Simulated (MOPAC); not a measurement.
**ZrH2SOF2 (SMILES [OH][Zr]([F])([F])[SH]) at PM7-**

Aim: the vertical ionisation energy of ZrH2SOF2 at PM7-, from 2 runs. 

Program for the calculation: MOPAC 23.2.5.

4 further runs of the same task are left out: 2 that didn't finish, 2 set aside as unsound or not needed.

## (1) The structure to begin with

The species is ZrH2SOF2 (7 atoms), meant as a singlet with charge 0. As SMILES, `[OH][Zr]([F])([F])[SH]`. Geometry: optimised at PM7-. This is one conformer, not always the lowest.

Bond lengths: O1–Zr2 1.904 Å, Zr2–F3 1.958 Å, Zr2–F4 1.958 Å, Zr2–S5 2.679 Å, O1–H6 0.911 Å, S5–H7 1.340 Å. Angles: O1–Zr2–F3 108.5°, O1–Zr2–F4 108.1°, O1–Zr2–S5 105.4°, F3–Zr2–F4 111.3°, F3–Zr2–S5 111.7°, F4–Zr2–S5 111.4°, Zr2–O1–H6 177.7°, Zr2–S5–H7 99.5°.

## (2) Vibrational wavenumbers at PM7-

job.mop

```
SINGLET THERMO FORCE PM7- AUX(PRECISION=6) T=10M THREADS=1
F2H2OSZr charge 0

O -1.078182 1 0.301016 1 1.003283 1
Zr 0.236696 1 -0.650029 1 0.007190 1
F 1.604541 1 -1.302765 1 1.246365 1
F -0.652412 1 -2.129518 1 -0.916262 1
S 1.238837 1 1.127764 1 -1.728932 1
H -1.713942 1 0.725297 1 1.498807 1
H 0.446154 1 2.172779 1 -1.456593 1
```

On the command line:

```console
$ mopac job.mop
```

job.out:

```text
MOPAC v23.2.5
PM7- CALCULATION RESULTS
[...]
           Empirical Formula: H2 O Zr F2 S  =     7 atoms
      MOLECULAR POINT GROUP   :   C1
[...]
 DIPOLE           X         Y         Z       TOTAL
 POINT-CHG.    -4.493     1.138     2.087     5.083
 HYBRID         0.190    -0.094    -0.152     0.261
 SUM           -4.303     1.044     1.935     4.832
          GRADIENT NORM =   0.06963
[...]
          ZERO POINT ENERGY      13.752 KCAL/MOL
[...]
 FREQUENCY            62.66         O 1 -- Zr2         +29.1% (136.6%)      0.0%
[...]
 FREQUENCY           103.92         Zr2 -- S 5         +40.7% (240.0%)      0.2%
[...]
 FREQUENCY           614.26         O 1 -- H 6         +94.0% ( 97.7%)      0.0%
[...]
 FREQUENCY           684.95         O 1 -- Zr2         +66.3% (125.1%)    100.0%
[...]
 FREQUENCY          2554.73         S 5 -- H 7         +99.9% (100.0%)    100.0%
[...]
 FREQUENCY          2824.13         O 1 -- H 6         +99.5% (100.0%)    100.0%
[...]
   TEMP. (K)   PARTITION FUNCTION   H.O.F.    ENTHALPY  HEAT CAPACITY ENTROPY
                                   KCAL/MOL   CAL/MOLE    CAL/K/MOL  CAL/K/MOL
 298.00  VIB.     0.5653D+03                  3755.2122    20.1795    25.1948
         ROT.     0.3587D+06                   888.2803     2.9808    28.3975
         INT.     0.2027D+09                  4643.4925    23.1603    53.5923
         TRA.     0.2321D+28                  1480.4672     4.9680    41.4561
         TOT.                     -258.434    6123.9597    28.1283    95.0484
 200.00  VIB.     0.6076D+02                  1932.8816    16.7016    17.8257
         ROT.     0.1972D+06                   596.1613     2.9808    27.2088
[...]
           FORCE CONSTANT IN CARTESIAN COORDINATES (Millidynes/A)
    ATOM   CHEMICAL       X               Y               Z
   NUMBER   SYMBOL  FORCE CONSTANT  FORCE CONSTANT  FORCE CONSTANT
      1       O        7.413489        0.580503        0.595202
      2      Zr        5.224555        4.174292        2.894854
      3       F        0.413296        2.703620        0.108059
      4       F        0.400448        0.799344        2.026949
      5       S        3.223335        0.426024        0.734749
      6       H        4.492526        0.176616        0.191047
      7       H        3.057960        0.300961        0.464985
[...]
 * JOB ENDED NORMALLY *
[...]
```

Run time: 0.18 s. Hardware: 1 thread of Arm Neoverse V1, shared host.

## (3) The doublet cation: the energy at PM7-

calc.mop

```
CHARGE=1 UHF 1SCF DISP PM7- AUX(PRECISION=9) THREADS=1
F2H2OSZr

O -1.078182 1 0.301016 1 1.003283 1
Zr 0.236696 1 -0.650029 1 0.007190 1
F 1.604541 1 -1.302765 1 1.246365 1
F -0.652412 1 -2.129518 1 -0.916262 1
S 1.238837 1 1.127764 1 -1.728932 1
H -1.713942 1 0.725297 1 1.498807 1
H 0.446154 1 2.172779 1 -1.456593 1
```

On the command line:

```console
$ mopac calc.mop
```

calc.out:

```text
MOPAC v23.2.5
PM7- CALCULATION RESULTS
[...]
           Empirical Formula: H2 O Zr F2 S  =     7 atoms
      MOLECULAR POINT GROUP   :   C1
[...]
     SCF FIELD WAS ACHIEVED
[...]
                              SUM =        -72.33253 KCAL/MOL = FINAL HEAT OF FORMATION
          TOTAL ENERGY            =      -1487.72310 EV
          ELECTRONIC ENERGY       =      -3319.73445 EV
          CORE-CORE REPULSION     =       1832.01135 EV
          COSMO AREA              =        160.14 SQUARE ANGSTROMS
          COSMO VOLUME            =        180.10 CUBIC ANGSTROMS
          IONIZATION POTENTIAL    =         14.732525 EV
          ALPHA SOMO LUMO (EV)    =        -14.984 -6.303
          BETA  SOMO LUMO (EV)    =        -14.733 -7.880
          NO. OF ALPHA ELECTRONS  =         16
          NO. OF BETA  ELECTRONS  =         15
          MOLECULAR WEIGHT        =        179.2920         POINT GROUP:  C1
[...]
                             CARTESIAN COORDINATES
   1    O       -1.078182000     0.301016000     1.003283000
   2   Zr        0.236696000    -0.650029000     0.007190000
   3    F        1.604541000    -1.302765000     1.246365000
   4    F       -0.652412000    -2.129518000    -0.916262000
   5    S        1.238837000     1.127764000    -1.728932000
   6    H       -1.713942000     0.725297000     1.498807000
   7    H        0.446154000     2.172779000    -1.456593000
           Empirical Formula: H2 O Zr F2 S  =     7 atoms
      MOLECULAR POINT GROUP   :   C1
[...]
              NET ATOMIC CHARGES AND DIPOLE CONTRIBUTIONS
  ATOM NO.   TYPE          CHARGE      No. of ELECS.   s-Pop       p-Pop       d-Pop
    1          O          -0.824529        6.8245     1.67849     5.14604
    2         Zr           2.402732        1.5973     0.13792     0.10450     1.35484
    3          F          -0.588368        7.5884     1.93476     5.65361
    4          F          -0.587836        7.5878     1.93476     5.65308
    5          S           0.047838        5.9522     1.88708     3.96692     0.09817
    6          H           0.396133        0.6039     0.60387
    7          H           0.154030        0.8460     0.84597
 DIPOLE           X         Y         Z       TOTAL
 POINT-CHG.     0.032     6.407    -2.581     6.907
 HYBRID         0.164     0.220    -0.277     0.390
 SUM            0.196     6.626    -2.857     7.219
[...]
                    (S**2)  =    0.760968
[...]
 * JOB ENDED NORMALLY *
[...]
```

It took 0.04 s on 1 thread of Arm Neoverse V1, shared host.

## (4) Results

At PM7-:

| quantity | value |
| --- | --- |
| run 2, PM7-: heat of formation | -258.4 kcal/mol |
| run 2, PM7-: lowest harmonic wavenumber | 63 cm⁻¹ |
| run 2, PM7-: highest harmonic wavenumber | 2824 cm⁻¹ |
| run 2, PM7-: zero-point energy | 57.5 kJ/mol |
| doublet cation: total energy | -54.67282 Eh |
| doublet cation: HOMO energy (over α and β) | -14.73 eV |
| doublet cation: LUMO energy (over α and β) | -7.88 eV |
| doublet cation: heat of formation | -72.3 kcal/mol |
| doublet cation: ⟨S²⟩ | 0.761 |
| vertical ionisation energy (to the doublet cation) | 8.070 eV |

In words: Removing an electron at fixed nuclei costs 8.07 eV (186 kcal/mol). All 15 modes (run 2, PM7-) are real, so the shape is a minimum at this level.
